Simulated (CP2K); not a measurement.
# C8H18O (SMILES CCCCC(CC)CO): DFTB2

What is the energy change on altering one bond length of C8H18O at DFTB2? 

Program for the calculation: CP2K 2026.2.

## 1. The molecule

C8H18O: 27 atoms, total charge 0, spin state singlet. SMILES: `CCCCC(CC)CO`. The coordinates come from a GFN2-xTB relaxation. This is one conformer, not always the lowest.

Some bond lengths: C1–C2 1.524 Å, C2–C3 1.529 Å, C3–C4 1.527 Å, C4–C5 1.532 Å, C5–C6 1.535 Å, C6–C7 1.525 Å, C5–C8 1.536 Å, C8–O9 1.408 Å, C1–H10 1.087 Å, C1–H11 1.088 Å, C1–H12 1.088 Å, C2–H13 1.093 Å, C2–H14 1.093 Å, C3–H15 1.092 Å, C3–H16 1.093 Å, C4–H17 1.092 Å. Some angles: C1–C2–C3 113.2°, C2–C3–C4 112.8°, C3–C4–C5 113.6°, C4–C5–C6 114.3°, C4–C5–C8 109.5°, C6–C5–C8 111.1°, C5–C6–C7 115.1°, C5–C8–O9 112.9°, C1–C2–H13 109.5°, C1–C2–H14 108.6°.

## 2. Energy and gradient at DFTB2

molecule.pdb

```
HETATM    1 C    MOL A   1      -2.301  -1.231  -2.244  1.00  0.00           C
HETATM    2 C    MOL A   1      -0.796  -1.023  -2.358  1.00  0.00           C
HETATM    3 C    MOL A   1      -0.078  -1.059  -1.008  1.00  0.00           C
HETATM    4 C    MOL A   1      -0.347   0.183  -0.161  1.00  0.00           C
HETATM    5 C    MOL A   1       0.267   0.113   1.241  1.00  0.00           C
HETATM    6 C    MOL A   1       1.800   0.034   1.256  1.00  0.00           C
HETATM    7 C    MOL A   1       2.513   1.180   0.546  1.00  0.00           C
HETATM    8 C    MOL A   1      -0.235   1.298   2.079  1.00  0.00           C
HETATM    9 O    MOL A   1      -1.629   1.276   2.278  1.00  0.00           O
HETATM   10 H    MOL A   1      -2.764  -0.439  -1.661  1.00  0.00           H
HETATM   11 H    MOL A   1      -2.758  -1.233  -3.231  1.00  0.00           H
HETATM   12 H    MOL A   1      -2.518  -2.183  -1.764  1.00  0.00           H
HETATM   13 H    MOL A   1      -0.596  -0.066  -2.846  1.00  0.00           H
HETATM   14 H    MOL A   1      -0.382  -1.810  -2.994  1.00  0.00           H
HETATM   15 H    MOL A   1       0.996  -1.142  -1.190  1.00  0.00           H
HETATM   16 H    MOL A   1      -0.391  -1.951  -0.459  1.00  0.00           H
HETATM   17 H    MOL A   1      -1.424   0.314  -0.037  1.00  0.00           H
HETATM   18 H    MOL A   1       0.028   1.066  -0.680  1.00  0.00           H
HETATM   19 H    MOL A   1      -0.103  -0.804   1.724  1.00  0.00           H
HETATM   20 H    MOL A   1       2.106  -0.910   0.800  1.00  0.00           H
HETATM   21 H    MOL A   1       2.128   0.008   2.299  1.00  0.00           H
HETATM   22 H    MOL A   1       3.589   1.056   0.641  1.00  0.00           H
HETATM   23 H    MOL A   1       2.269   1.196  -0.513  1.00  0.00           H
HETATM   24 H    MOL A   1       2.242   2.138   0.981  1.00  0.00           H
HETATM   25 H    MOL A   1       0.287   1.314   3.048  1.00  0.00           H
HETATM   26 H    MOL A   1      -0.039   2.241   1.565  1.00  0.00           H
HETATM   27 H    MOL A   1      -1.866   0.437   2.690  1.00  0.00           H
END
```

molecule.inp

```
&GLOBAL
  PROJECT molecule
  RUN_TYPE ENERGY_FORCE
  PRINT_LEVEL MEDIUM
&END GLOBAL
&FORCE_EVAL
  METHOD QS
  &DFT
    CHARGE 0
    MULTIPLICITY 1
    &QS
      METHOD DFTB
      EPS_DEFAULT 1.0E-10
      &DFTB
        SELF_CONSISTENT T
        &PARAMETER
          PARAM_FILE_PATH DFTB/scc
          PARAM_FILE_NAME scc_parameter
          UFF_FORCE_FIELD uff_table
        &END PARAMETER
      &END DFTB
    &END QS
    &POISSON
      PERIODIC NONE
      POISSON_SOLVER ANALYTIC
    &END POISSON
    &SCF
      SCF_GUESS ATOMIC
      EPS_SCF 1.0E-06
      MAX_SCF 150
      ADDED_MOS 8
      &DIAGONALIZATION
        ALGORITHM STANDARD
      &END DIAGONALIZATION
      &MIXING
        METHOD BROYDEN_MIXING
        ALPHA 0.4
        NBUFFER 8
      &END MIXING
      &SMEAR ON
        METHOD FERMI_DIRAC
        ELECTRONIC_TEMPERATURE [K] 300
      &END SMEAR
    &END SCF
    &PRINT
      &MOMENTS
        PERIODIC F
        REFERENCE COM
        MAX_MOMENT 1
      &END MOMENTS
      &MO ON
        ENERGIES T
        OCCUPATION_NUMBERS T
        NDIGITS 6
        &EACH
          QS_SCF 0
        &END EACH
        ADD_LAST NUMERIC
      &END MO
      &HIRSHFELD OFF
      &END HIRSHFELD
    &END PRINT
  &END DFT
  ! structure
  &SUBSYS
    &CELL
      ABC [angstrom] 22.4 20.4 22.3
      PERIODIC NONE
    &END CELL
    &TOPOLOGY
      COORD_FILE_NAME molecule.pdb
      COORD_FILE_FORMAT PDB
      CONN_FILE_FORMAT OFF
      &CENTER_COORDINATES
      &END CENTER_COORDINATES
    &END TOPOLOGY
  &END SUBSYS
  &PRINT
    &FORCES ON
    &END FORCES
  &END PRINT
&END FORCE_EVAL
```

Launch:

```bash
$ OMP_NUM_THREADS=1 cp2k.psmp molecule.inp > molecule.out
```

What it wrote:

```text
CP2K| version string:                                       CP2K version 2026.2
[...]
 GLOBAL| Method name                                                        CP2K
[...]
 GLOBAL| Run type                                                   ENERGY_FORCE
[...]
                             - Atoms:                                         27
[...]
                             - Spherical basis functions:                     54
[...]
 Number of electrons:                                                         56
[...]
     1 NoMix/Diag. 0.40E+00    0.0     1.17741692       -18.2184438583 -1.82E+01
[...]
    54 NoMix/Diag. 0.40E+00    0.0     0.00000087       -23.8638271331 -3.87E-13
  *** SCF run converged in    54 steps ***
[...]
  Fermi energy:                                                 0.21046741406176
[...]
 TB_DIPOLE| Moment [Debye]          0.73276495      -0.99909664       0.19703371
 TB_DIPOLE| Derivative [a.u.]       0.00000000       0.00000000       0.00000000
[...]
 ENERGY| Total FORCE_EVAL ( QS ) energy [hartree]            -23.863827133079209
 FORCES| Atomic forces [hartree/bohr]
 FORCES|   Atom     x               y               z               |f|
 FORCES|      1  1.67254568E-02  2.46773549E-03 -6.97592137E-04   1.69209119E-02
 FORCES|      2 -1.05454267E-02 -1.94930936E-03  1.55953401E-02   1.89267130E-02
 FORCES|      3 -1.05255602E-02  1.29354083E-02 -3.85318840E-03   1.71160529E-02
 FORCES|      4  7.71947551E-03 -1.39670026E-02  3.43863666E-03   1.63245731E-02
 FORCES|      5  2.60518770E-03  8.90057281E-03 -5.64902017E-03   1.08590344E-02
 FORCES|      6 -6.14896392E-03  1.48563710E-02 -9.64396481E-03   1.87490686E-02
 FORCES|      7 -9.16313934E-03 -1.37230949E-02  8.12036967E-03   1.83909450E-02
 FORCES|      8  5.33861261E-03 -4.82802429E-03 -1.05204412E-02   1.27471678E-02
 FORCES|      9 -1.23519227E-02  6.74735631E-03 -4.19076922E-03   1.46853451E-02
 FORCES|     10 -3.11650837E-03  4.39945723E-03  3.79802302E-03   6.59490919E-03
 FORCES|     11 -2.87820652E-03 -2.27826471E-04 -5.45451608E-03   6.17152520E-03
 FORCES|     12 -2.16128224E-03 -5.20534969E-03  2.72519232E-03   6.26046959E-03
 FORCES|     13  1.88879413E-03  6.47842094E-03 -5.18707743E-03   8.51136026E-03
[...]
```

It took 0.63 s on 1 thread of Arm Neoverse N1, shared host; peak memory 0.14 GiB.

## 3. The distorted shape

molecule.pdb

```
HETATM    1 C    MOL A   1      -2.254  -1.063  -2.326  1.00  0.00           C
HETATM    2 C    MOL A   1      -0.748  -0.856  -2.441  1.00  0.00           C
HETATM    3 C    MOL A   1      -0.030  -0.891  -1.090  1.00  0.00           C
HETATM    4 C    MOL A   1      -0.300   0.350  -0.243  1.00  0.00           C
HETATM    5 C    MOL A   1       0.315   0.280   1.159  1.00  0.00           C
HETATM    6 C    MOL A   1       1.848   0.201   1.173  1.00  0.00           C
HETATM    7 C    MOL A   1       2.560   1.347   0.464  1.00  0.00           C
HETATM    8 C    MOL A   1      -0.188   1.466   1.996  1.00  0.00           C
HETATM    9 O    MOL A   1      -1.581   1.443   2.196  1.00  0.00           O
HETATM   10 H    MOL A   1      -2.716  -0.271  -1.743  1.00  0.00           H
HETATM   11 H    MOL A   1      -2.710  -1.066  -3.314  1.00  0.00           H
HETATM   12 H    MOL A   1      -2.471  -2.015  -1.847  1.00  0.00           H
HETATM   13 H    MOL A   1      -0.549   0.101  -2.929  1.00  0.00           H
HETATM   14 H    MOL A   1      -0.335  -1.642  -3.077  1.00  0.00           H
HETATM   15 H    MOL A   1       1.043  -0.975  -1.273  1.00  0.00           H
HETATM   16 H    MOL A   1      -0.343  -1.783  -0.542  1.00  0.00           H
HETATM   17 H    MOL A   1      -1.376   0.481  -0.119  1.00  0.00           H
HETATM   18 H    MOL A   1       0.075   1.234  -0.762  1.00  0.00           H
HETATM   19 H    MOL A   1      -0.055  -0.636   1.641  1.00  0.00           H
HETATM   20 H    MOL A   1       2.153  -0.742   0.717  1.00  0.00           H
HETATM   21 H    MOL A   1       2.176   0.176   2.216  1.00  0.00           H
HETATM   22 H    MOL A   1       3.637   1.224   0.559  1.00  0.00           H
HETATM   23 H    MOL A   1       2.317   1.363  -0.595  1.00  0.00           H
HETATM   24 H    MOL A   1       2.289   2.305   0.899  1.00  0.00           H
HETATM   25 H    MOL A   1       0.334   1.481   2.965  1.00  0.00           H
HETATM   26 H    MOL A   1       0.009   2.409   1.482  1.00  0.00           H
HETATM   27 H    MOL A   1      -1.866   0.437   2.690  1.00  0.00           H
END
```

molecule.inp

```
&GLOBAL
    PROJECT_NAME molecule
    RUN_TYPE ENERGY_FORCE
    PRINT_LEVEL MEDIUM
&END
&FORCE_EVAL
    METHOD QS
    &DFT
        &QS
            METHOD DFTB
            EPS_DEFAULT 1.0E-10
            &DFTB
                SELF_CONSISTENT T
                &PARAMETER
                    PARAM_FILE_PATH DFTB/scc
                    PARAM_FILE_NAME scc_parameter
                    UFF_FORCE_FIELD uff_table
                &END
            &END
        &END
        &POISSON
            PERIODIC NONE
            POISSON_SOLVER ANALYTIC
        &END
        &SCF
            SCF_GUESS ATOMIC
            EPS_SCF 1.0E-06
            MAX_SCF 150
            ADDED_MOS 8
            &DIAGONALIZATION
                ALGORITHM STANDARD
            &END
            &MIXING
                METHOD BROYDEN_MIXING
                ALPHA 0.4
                NBUFFER 8
            &END
            &SMEAR ON
                METHOD FERMI_DIRAC
                ELECTRONIC_TEMPERATURE [K] 300
            &END
        &END
        # extra output
        &PRINT
            &MOMENTS
                PERIODIC F
                REFERENCE COM
                MAX_MOMENT 1
            &END
            &MO ON
                ENERGIES T
                OCCUPATION_NUMBERS T
                NDIGITS 6
                &EACH
                    QS_SCF 0
                &END
                ADD_LAST NUMERIC
            &END
            &HIRSHFELD OFF
            &END
        &END
    &END
    &SUBSYS
        # box in angstrom
        &CELL
            ABC 22.4 20.4 22.3
            PERIODIC NONE
        &END
        &TOPOLOGY
            COORD_FILE_NAME molecule.pdb
            COORD_FILE_FORMAT PDB
            CONN_FILE_FORMAT OFF
            &CENTER_COORDINATES
            &END
        &END
    &END
    &PRINT
        &FORCES ON
        &END
    &END
&END
```

Launch:

```bash
$ OMP_NUM_THREADS=1 cp2k.psmp -i molecule.inp > molecule.out 2>&1
```

What it wrote:

```text
CP2K| version string:                                       CP2K version 2026.2
[...]
 GLOBAL| Method name                                                        CP2K
[...]
 GLOBAL| Run type                                                   ENERGY_FORCE
[...]
                             - Atoms:                                         27
[...]
                             - Spherical basis functions:                     54
[...]
 Number of electrons:                                                         56
[...]
     1 NoMix/Diag. 0.40E+00    0.0     1.18071426       -18.2491742715 -1.82E+01
[...]
    92 NoMix/Diag. 0.40E+00    0.0     0.00000089       -23.8461652152 -1.03E-13
  *** SCF run converged in    92 steps ***
[...]
  Fermi energy:                                                 0.11195239457789
[...]
 TB_DIPOLE| Moment [Debye]          0.80176741      -0.99682227       0.17587046
 TB_DIPOLE| Derivative [a.u.]       0.00000000       0.00000000       0.00000000
[...]
 ENERGY| Total FORCE_EVAL ( QS ) energy [hartree]            -23.846165215212146
 FORCES| Atomic forces [hartree/bohr]
 FORCES|   Atom     x               y               z               |f|
 FORCES|      1  1.73966394E-02  2.28963949E-03 -1.47339709E-03   1.76084188E-02
 FORCES|      2 -1.13329311E-02 -1.28340890E-03  1.65297561E-02   2.00827116E-02
 FORCES|      3 -1.10998376E-02  1.26258622E-02 -4.69709261E-03   1.74551273E-02
 FORCES|      4  8.72502483E-03 -1.33463224E-02  3.26934890E-03   1.62769476E-02
 FORCES|      5  2.91457357E-03  1.01448620E-02 -6.70549895E-03   1.25050662E-02
 FORCES|      6 -6.66502405E-03  1.52573657E-02 -8.98926996E-03   1.89213300E-02
 FORCES|      7 -8.21742519E-03 -1.34382043E-02  7.89535304E-03   1.76195350E-02
 FORCES|      8  9.88050137E-03 -1.02037546E-02 -8.54067133E-03   1.65735929E-02
 FORCES|      9 -4.41065856E-02 -7.78643296E-02  3.84467560E-02   9.73981404E-02
 FORCES|     10 -3.24812648E-03  4.56751752E-03  3.85259938E-03   6.80110755E-03
 FORCES|     11 -2.87229062E-03 -8.36621067E-05 -5.11014003E-03   5.86264308E-03
 FORCES|     12 -2.22285705E-03 -5.40882609E-03  2.94224859E-03   6.54624472E-03
 FORCES|     13  1.98620755E-03  6.57242331E-03 -5.23025105E-03   8.63118153E-03
[...]
```

Wall time 0.77 s (1 thread of Arm Neoverse N1, shared host); peak memory 0.14 GiB.

## 4. What came out

Level: DFTB2.

```
                                                          quantity         value
                                         first shape: total energy  -23.86383 Eh
            first shape: dipole moment (from atomic charges alone)        1.25 D
                                          first shape: HOMO energy      -5.95 eV
                                          first shape: LUMO energy       6.61 eV
                                        first shape: HOMO–LUMO gap      12.56 eV
                             first shape: largest force on an atom    0.973 eV/Å
                                     distorted shape: total energy  -23.84617 Eh
        distorted shape: dipole moment (from atomic charges alone)        1.29 D
                                      distorted shape: HOMO energy      -5.90 eV
                                      distorted shape: LUMO energy       3.92 eV
                                    distorted shape: HOMO–LUMO gap       9.83 eV
                         distorted shape: largest force on an atom    5.008 eV/Å
energy change with the O9–H27 bond stretched from 0.964 to 1.156 Å      0.481 eV
```

With the O9–H27 bond stretched from 0.964 to 1.156 Å the energy rises by 0.48 eV (46.4 kJ/mol). The first shape isn't relaxed at this level, so the change isn't measured from a minimum. The largest force (first shape) is 0.97 eV/Å: the shape isn't a stationary point for this species at this level. The dipole (first shape) comes from point charges on the atoms alone, without atomic dipoles, so it is partial. The dipole (distorted shape) comes from point charges on the atoms alone, without atomic dipoles, so it is partial.
